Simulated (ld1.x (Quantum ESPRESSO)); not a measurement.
# A TM potential for lead, from input to tests

Aim: build the potential from the settings below, then test how well it stands in for the atom: other configurations, scattering, ghost states and the plane-wave cutoff that it needs.

Program: ld1.x (Quantum ESPRESSO) 7.5. Reference atom: PBE, scalar-relativistic, spherical and spin-unpolarised. All values are calculated.

## Step 1: Starting point

Typed settings, in words:

```json
{
  "element": "lead (Pb, Z = 82)",
  "type": "norm-conserving Troullier–Martins (Kleinman–Bylander form)",
  "frozen core": "[Xe]",
  "valence charge": "28",
  "reference configuration": "4f14 5d10 6s2 6p2",
  "partial waves": "6s (bound): rc 1.80 bohr; 6p (bound): rc 2.00 bohr; 5d (bound): rc 1.35 bohr; 4f (bound): rc 0.90 bohr",
  "local potential": "all-electron potential smoothed inside 1.45 bohr (lloc = -1)",
  "core correction": "not asked for"
}
```

The nodes and maxima of the atom's own shells, from an earlier all-electron run, set the scale for the radii.

All-electron outer shells of the reference configuration (PBE, scalar-relativistic, ld1.x):

| shell | level (eV) | outermost node (bohr) | outermost maximum (bohr) |
| --- | --- | --- | --- |
| 5s | -144.16 | 0.45 | 0.79 |
| 4f | -132.89 | – | 0.35 |
| 5p | -85.83 | 0.49 | 0.88 |
| 5d | -21.18 | 0.52 | 1.07 |
| 6s | -12.04 | 1.01 | 1.95 |
| 6p | -3.50 | 1.18 | 2.67 |

## Step 2: Generating the potential

Input file Pb.in:

```
 &input
   title='Pb', zed=82., rel=1, dft='PBE', iswitch=3,
   config='[Xe] 4f14 5d10 6s2 6p2',
   nld=4, rlderiv=2.20, eminld=-12.0, emaxld=5.0, deld=0.04
 /
 &inputp
   pseudotype=2, tm=.true., lloc=-1, rcloc=1.45,
   nlcc=.false.,
   file_pseudopw='Pb.UPF', file_wfcaegen='ae.wfc', file_wfcncgen='nc.wfc', file_beta='beta', file_chi='chi'
 /
4
6S  1  0   2.00   0.00  1.80  1.80  0.0
6P  2  1   2.00   0.00  2.00  2.00  0.0
5D  3  2  10.00   0.00  1.35  1.35  0.0
4F  4  3  14.00   0.00  0.90  0.90  0.0
 &test
   configts(1)='4f14 5d10 6s2 6p2'
 /
```

The run is started by

```
$ ld1.x < Pb.in > Pb.out
```

What the program wrote to Pb.out (without the banner and most projector matrices):

```text
     Program LD1 v.7.5
     --------------------------- All-electron run ----------------------------

     Pb
     scalar relativistic calculation

     atomic number is 82.00
     dft =PBE   lsd =0 sic =0 latt =0  beta=0.20 tr2=1.0E-14
     Exchange-correlation= PBE
                           (   1   4   3   4   0   0   0)
     mesh =1281 r(mesh) =  98.81810 a.u. xmin = -7.00 dx = 0.01250
     1 Ry =  13.60569312 eV, c = 137.03599908

     n l     nl                  e(Ry)          e(Ha)          e(eV)
     1 0     1S 1( 2.00)     -6478.0679     -3239.0339    -88138.6038
     2 0     2S 1( 2.00)     -1158.6573      -579.3286    -15764.3356
     2 1     2P 1( 6.00)      -993.6451      -496.8225    -13519.2297
     3 0     3S 1( 2.00)      -278.1385      -139.0693     -3784.2672
     3 1     3P 1( 6.00)      -230.8358      -115.4179     -3140.6813
     4 0     4S 1( 2.00)       -62.9731       -31.4865      -856.7923
     4 1     4P 1( 6.00)       -47.4752       -23.7376      -645.9325
     3 2     3D 1(10.00)      -182.6494       -91.3247     -2485.0723
     5 0     5S 1( 2.00)       -10.5956        -5.2978      -144.1611
     5 1     5P 1( 6.00)        -6.3087        -3.1544       -85.8346
     4 2     4D 1(10.00)       -29.5533       -14.7766      -402.0927
     4 3     4F 1(14.00)        -9.7674        -4.8837      -132.8923
     5 2     5D 1(10.00)        -1.5565        -0.7782       -21.1771
     6 0     6S 1( 2.00)        -0.8849        -0.4425       -12.0398
     6 1     6P 1( 2.00)        -0.2571        -0.1285        -3.4974

     final scf error:  3.7E-15 reached in  31 iterations

     Etot =  -41763.824751 Ry,  -20881.912375 Ha, -568225.783204 eV

     Ekin =   47222.243069 Ry,   23611.121535 Ha,  642491.347777 eV
     Encl = -104292.783425 Ry,  -52146.391713 Ha,-1418975.606225 eV
     Eh   =   16079.498780 Ry,    8039.749390 Ha,  218772.725967 eV
     Exc  =    -772.783175 Ry,    -386.391587 Ha,  -10514.250723 eV

     normalization and overlap integrals

     s(1S/1S) =  1.000000  <r> =   0.0160  <r2> =    0.0004  r(max) =   0.0099
     s(2S/2S) =  1.000000  <r> =   0.0676  <r2> =    0.0054  r(max) =   0.0575
     s(2P/2P) =  1.000000  <r> =   0.0614  <r2> =    0.0046  r(max) =   0.0476
     s(3S/3S) =  1.000000  <r> =   0.1745  <r2> =    0.0348  r(max) =   0.1601
     s(3P/3P) =  1.000000  <r> =   0.1765  <r2> =    0.0361  r(max) =   0.1622
     s(4S/4S) =  1.000000  <r> =   0.3842  <r2> =    0.1665  r(max) =   0.3609
     s(4P/4P) =  1.000000  <r> =   0.4100  <r2> =    0.1909  r(max) =   0.3842
     s(3D/3D) =  1.000000  <r> =   0.1599  <r2> =    0.0299  r(max) =   0.1311
     s(5S/5S) =  1.000000  <r> =   0.8534  <r2> =    0.8160  r(max) =   0.7932
     s(5P/5P) =  1.000000  <r> =   0.9771  <r2> =    1.0769  r(max) =   0.8766
     s(4D/4D) =  1.000000  <r> =   0.4310  <r2> =    0.2143  r(max) =   0.3890
     s(4F/4F) =  1.000000  <r> =   0.4539  <r2> =    0.2467  r(max) =   0.3520
     s(5D/5D) =  1.000000  <r> =   1.3050  <r2> =    1.9863  r(max) =   1.0707
     s(6S/6S) =  1.000000  <r> =   2.3105  <r2> =    6.0709  r(max) =   1.9509
     s(6P/6P) =  1.000000  <r> =   3.3779  <r2> =   13.3649  r(max) =   2.6665

     ------------------------ End of All-electron run ------------------------

     --------------------- Generating NC pseudopotential ---------------------

      Generating local potential from pseudized AE potential:
      Matching radius rcloc =   1.4500

      Local pseudo, rcloc= 1.445 Estimated cut-off energy=    12.11 Ry

      Wfc   6S  rcut= 1.810  Using Troullier-Martins method

      Wfc   6P  rcut= 2.000  Using Troullier-Martins method

      Wfc   5D  rcut= 1.341  Using Troullier-Martins method

      Wfc   4F  rcut= 0.899  Using Troullier-Martins method

     ------------------- End of pseudopotential generation -------------------

     [... the all-electron block is printed once more ...]


     Computing logarithmic derivative in   2.19691
     Computing logarithmic derivative in   2.19691
     Computing the partial wave expansion
     R is outside the sphere for l=    0 j= 0.00
     R is outside the sphere for l=    1 j= 0.00
     R is outside the sphere for l=    2 j= 0.00
     R is outside the sphere for l=    3 j= 0.00

     ---------------------- Testing the pseudopotential ----------------------

     Pb
     scalar relativistic calculation

     atomic number is 82.00   valence charge is 28.00
     dft =PBE   lsd =0 sic =0 latt =0  beta=0.20 tr2=1.0E-14
     mesh =1281 r(mesh) =  98.81810 xmin = -7.00 dx = 0.01250

     n l     nl             e AE (Ry)        e PS (Ry)    De AE-PS (Ry)
     4 3     4F   1(14.00)       -9.76740       -9.76745        0.00005
     3 2     5D   1(10.00)       -1.55649       -1.55650        0.00002
     1 0     6S   1( 2.00)       -0.88491       -0.88492        0.00000
     2 1     6P   1( 2.00)       -0.25706       -0.25705       -0.00000

     eps = 7.3E-15  iter = 15

     Etot =  -41763.824751 Ry,  -20881.912375 Ha, -568225.783204 eV
     Etotps =  -890.868816 Ry,    -445.434408 Ha,  -12120.887727 eV

     Ekin =    1241.068080 Ry,     620.534040 Ha,   16885.591443 eV
     Encl =   -1859.818190 Ry,    -929.909095 Ha,  -25304.115554 eV
     Ehrt =     756.150449 Ry,     378.075225 Ha,   10287.950967 eV
     Ecxc =     -65.692981 Ry,     -32.846491 Ha,    -893.798541 eV
     Epseu=    -962.576175 Ry,    -481.288087 Ha,  -13096.516043 eV

     ---------------------- End of pseudopotential test ----------------------
```

Run time: 1.7 s. Hardware: 1 thread of Neoverse-V2, shared host. This counts the later configuration tests of the new file too.

All-electron and pseudo partial waves u(r) = r·R(r), from the program's wave files:

| r (bohr) | 4f AE | 4f PS |
| --- | --- | --- |
| 0.100 | 0.2983 | 0.0406 |
| 0.200 | 1.0686 | 0.4560 |
| 0.300 | 1.4896 | 1.2568 |
| 0.400 | 1.4991 | 1.7134 |
| 0.500 | 1.3040 | 1.5508 |
| 0.600 | 1.0530 | 1.1592 |
| 0.700 | 0.8154 | 0.8358 |
| 0.800 | 0.6156 | 0.6165 |
| 0.900 | 0.4571 | 0.4571 |
| 1.000 | 0.3357 | 0.3357 |
| 1.100 | 0.2447 | 0.2447 |
| 1.200 | 0.1775 | 0.1775 |
| 1.300 | 0.1284 | 0.1284 |
| 1.400 | 0.0927 | 0.0927 |
| 1.500 | 0.0668 | 0.0668 |
| 1.600 | 0.0482 | 0.0482 |
| 1.700 | 0.0347 | 0.0347 |
| 1.800 | 0.0250 | 0.0250 |
| 1.900 | 0.0180 | 0.0180 |
| 2.000 | 0.0130 | 0.0130 |
| 2.100 | 0.0094 | 0.0094 |
| 2.200 | 0.0068 | 0.0068 |
| 2.300 | 0.0049 | 0.0049 |
| 2.400 | 0.0036 | 0.0036 |
| 2.500 | 0.0026 | 0.0026 |
| 2.600 | 0.0019 | 0.0019 |

(Continued in part 2 of 2.)
